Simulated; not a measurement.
# KCrPt2 (element-swapped structure): how the settings move a single-point run, part 2 of 2

How sensitive is a single-point run of KCrPt2 (element-swapped structure) to its settings? A reference run comes first, then four runs with altered input.

Reference level DFT PBE, plane waves, PAW, scalar-relativistic, no spin polarisation. The steps go on from the part before.

## 5. Changing settings: xc_grid 4

Contents of input.yaml:

```yaml
crystal:
  lattice:
    - [0.0, 3.560319, 0.0]
    - [3.083621, -1.78016, 0.0]
    - [-1.026397, 1.78016, -6.923758]
  atoms:
    - { symbol: Pt, position: [0.77273, 0.72715, 0.18169] }
    - { symbol: Pt, position: [0.22727, 0.27285, 0.81831] }
    - { symbol: Cr, position: [0.5, 0.0, 0.0] }
    - { symbol: K, position: [0.0, 0.5, 0.5] }
  symmetry: { tolerance: 0.0003 }
kpoints:
  mp_grid: { grid: [6, 6, 6], shift: [0, 0, 0] }
magnetization:
  spin_polarized: false
scf:
  occupations: { method: gaussian, width: 0.032 }
hamiltonian:
  pseudopotentials: { kind: paw }
  xc: pbe
basis:
  ecutwfc: 420
  xc_grid: 4
output:
  forces: true
  stress: true
  eigenvalues: true
  write_density: true
  write_potential: true
  elf: true
  volumetric_format: npy
```

The run is started by

```bash
> dft run input.yaml --threads 1 --pin off --max-ram 2560MiB --backend cpu --events-out ev --progress --plain --runs-dir out
```

What it wrote, shortened:

```text
Warning: RAYON_NUM_THREADS=1 ignored (pool sized by the plan → 1); use --threads N
[...]
Pseudopotentials: kind: paw
Pseudopotential: Pt, paw, valence charge 18, recommended cutoff 420 eV (normal), Pt.paw
Pseudopotential: Cr, paw, valence charge 14, recommended cutoff 420 eV (normal), Cr.paw
Pseudopotential: K, paw, valence charge 9, recommended cutoff 420 eV (normal), K.paw
Functional definition: PBE
[...]
Crystal: 4 atoms, lattice volume = 76.014 Å³
Basis set: ecut = 420 eV, 1457 PW (Γ), exchange–correlation on 96×96×200 points (64 copies of the dense FFT grid, shifted against one another)
Bands: 36, of which v1, the nominal top of the filled ones, is band 30 counted from 1 (29 counted from 0)
Symmetry: 4 space group operations
Space group: C2/m (ITA 12), of the structure as read, at distance tolerance 6.4e-4 Å
k-points: 68 of 216
[...]
SCF iter   1: F=—  HF=-29959.640140 eV  |F-HF|=—  |Δ(HF+E_count)|=         —  Δρ=6.07e-3  dr2=4.31e-2  ethr=1.77e-3  ⟨swp⟩=6.2  Hψ=9276  notcnv=0
[...]
SCF iter   9: F=-29959.637387 eV  HF=-29959.637387 eV  |F-HF|=8.15e-8  |Δ(HF+E_count)|=   3.06e-8  Δρ=1.08e-5  dr2=9.49e-8  ethr=1.69e-10  ⟨swp⟩=9.6  Hψ=15462  notcnv=0
[...]
SCF converged after 9 iterations
Free energy (F): -29959.637387 eV
[...]
E sigma→0 (E₀):  -29959.634891 eV
Entropy (-TS):   -0.004992 eV (-1.248 meV/atom)
Fermi energy:    14.371193 eV
[...]
--- Forces (eV/Å), atoms counted from 1 ---
  atom   1  Pt     0.00040320    -0.00000001     0.52153285
  atom   2  Pt    -0.00040320     0.00000001    -0.52153285
  atom   3  Cr     0.00000000     0.00000000     0.00000000
  atom   4  K      0.00000000     0.00000000     0.00000000
[...]
--- Stress (GPa, compression-positive) ---
        9.389985       0.000000       0.009507
        0.000000       9.405488      -0.000000
        0.009504      -0.000000      14.513388
  P = ⅓ Tr σ = 11.1030 GPa (111.030 kbar)
--- Band table (eV; the first three rows and the last of 68) ---
[...]
```

Run time: 11 s. Hardware: 1 thread of Arm Neoverse V2, shared host; peak memory 0.49 GiB.

Changing the numerical grids leaves the energy as it was (0.0 meV/atom).

## 6. Variant: dr2_threshold 1.0e-09, preconditioner none

Contents of input.yaml:

```yaml
crystal:
  lattice:
    - [0.0, 3.560319, 0.0]
    - [3.083621, -1.78016, 0.0]
    - [-1.026397, 1.78016, -6.923758]
  atoms:
    - { symbol: Pt, position: [0.77273, 0.72715, 0.18169] }
    - { symbol: Pt, position: [0.22727, 0.27285, 0.81831] }
    - { symbol: Cr, position: [0.5, 0.0, 0.0] }
    - { symbol: K, position: [0.0, 0.5, 0.5] }
  symmetry: { tolerance: 0.0003 }
kpoints:
  mp_grid: { grid: [6, 6, 6], shift: [0, 0, 0] }
magnetization:
  spin_polarized: false
scf:
  occupations: { method: gaussian, width: 0.032 }
  convergence: { dr2_threshold: 1.0e-09 }
  mixing: { preconditioner: none }
hamiltonian:
  pseudopotentials: { kind: paw }
  xc: pbe
basis:
  ecutwfc: 420
output:
  forces: true
  stress: true
  eigenvalues: true
  write_density: true
  write_potential: true
  elf: true
  volumetric_format: npy
```

The run is started by

```bash
> dft run input.yaml --threads 1 --pin off --max-ram 2560MiB --backend cpu --events-out ev --progress --plain --runs-dir out
```

What it wrote, shortened:

```text
Warning: output.stress: scf.convergence.dr2_threshold = 1e-9 eV is looser than the 4e-10 eV advised for a printed stress (1e-10 eV for each atom of the cell: 4). What an SCF threshold leaves in a stress goes as its square root, and in the free energy as the threshold itself, and one [...]
Warning: RAYON_NUM_THREADS=1 ignored (pool sized by the plan → 1); use --threads N
[...]
Pseudopotentials: kind: paw
Pseudopotential: Pt, paw, valence charge 18, recommended cutoff 420 eV (normal), Pt.paw
Pseudopotential: Cr, paw, valence charge 14, recommended cutoff 420 eV (normal), Cr.paw
Pseudopotential: K, paw, valence charge 9, recommended cutoff 420 eV (normal), K.paw
Functional definition: PBE
[...]
Crystal: 4 atoms, lattice volume = 76.014 Å³
Basis set: ecut = 420 eV, 1457 PW (Γ), exchange–correlation on 48×48×100 points (8 copies of the dense FFT grid, shifted against one another)
Bands: 36, of which v1, the nominal top of the filled ones, is band 30 counted from 1 (29 counted from 0)
Symmetry: 4 space group operations
Space group: C2/m (ITA 12), of the structure as read, at distance tolerance 6.4e-4 Å
k-points: 68 of 216
[...]
SCF iter   1: F=—  HF=-29959.640130 eV  |F-HF|=—  |Δ(HF+E_count)|=         —  Δρ=6.07e-3  dr2=4.31e-2  ethr=1.77e-3  ⟨swp⟩=6.2  Hψ=9276  notcnv=0
[...]
SCF iter   9: F=-29959.637383 eV  HF=-29959.637383 eV  |F-HF|=7.57e-10  |Δ(HF+E_count)|=   1.44e-8  Δρ=1.84e-6  dr2=9.74e-10  ethr=1.69e-12  ⟨swp⟩=9.0  Hψ=14629  notcnv=0
[...]
SCF converged after 9 iterations
Free energy (F): -29959.637383 eV
[...]
E sigma→0 (E₀):  -29959.634888 eV
Entropy (-TS):   -0.004991 eV (-1.248 meV/atom)
Fermi energy:    14.371248 eV
[...]
--- Forces (eV/Å), atoms counted from 1 ---
  atom   1  Pt     0.00040781    -0.00000001     0.52149393
  atom   2  Pt    -0.00040781     0.00000001    -0.52149393
  atom   3  Cr     0.00000000    -0.00000000     0.00000000
  atom   4  K      0.00000000    -0.00000000     0.00000000
[...]
--- Stress (GPa, compression-positive) ---
        9.390259       0.000000       0.009511
        0.000000       9.405662      -0.000000
        0.009511      -0.000000      14.513739
  P = ⅓ Tr σ = 11.1032 GPa (111.032 kbar)
--- Band table (eV; the first three rows and the last of 68) ---
[...]
```

It took 10 s on 1 thread of Arm Neoverse V2, shared host; peak memory 0.42 GiB.

Energy and cycle count are those of the reference, so the change (convergence setting and mixing) left the result and the number of cycles as they were.

## 7. Comparison

This closing draws on all 2 parts.

```
                                                                                               run     ending        energy change  pressure (GPa)  gap (eV)  force (eV/Å)  cycles   time
                                                                                         reference  converged                    0            11.1      0.00          0.52       9  7.8 s
1: occupations.method fermi_dirac, occupations.width 0.05, dr2_threshold 1.0e-08, n_extra_bands 32  converged  -1.3 meV/atom (σ→0)            11.1      0.00          0.52      10   12 s
                                                                         2: xc rpbe, dispersion d4  converged       not comparable             8.0      0.00          0.48      10  8.2 s
                                                                                      3: xc_grid 4  converged         0.0 meV/atom            11.1      0.00          0.52       9   11 s
                                                     4: dr2_threshold 1.0e-09, preconditioner none  converged         0.0 meV/atom            11.1      0.00          0.52       9   10 s
```

Times don't compare one to one where runs were asked for different outputs or read a saved state (see the inputs); cycles may leave out searches for a lower state.

Residual by cycle in the longest SCF loop of each run; runs are numbered as in the table. The quantity is the density residual dr2, in eV.

```
cycle  reference    run 1    run 2    run 3    run 4
    1     0.0431   0.0936   0.0802   0.0431   0.0431
    2     0.0112   0.0464   0.0286   0.0112    0.986
    3    0.00203  0.00267  0.00253  0.00203    0.161
    4     1.0e-4   3.0e-4   6.0e-4   1.0e-4  0.00165
    5     1.7e-5   6.0e-5   4.5e-4   1.7e-5   7.9e-5
    6     2.5e-6   1.9e-5   1.3e-4   2.5e-6   9.1e-6
    7     8.6e-7   3.8e-6   5.8e-6   8.7e-7   3.5e-6
    8     3.8e-7   9.8e-8   2.9e-6   3.8e-7   3.5e-8
    9     9.5e-8   2.4e-8   2.4e-7   9.5e-8  9.7e-10
   10          -   1.7e-9   6.4e-9        -        -
```

What this shows: The pressure spans 8.0 to 11.1 GPa over the reference and the converged variants. The reference has no spin polarisation; with Cr present, a magnetic state may lie lower.

The reference is no final answer either: its mesh is coarse for a cell with so small a gap or none; the structure is made up and not relaxed.
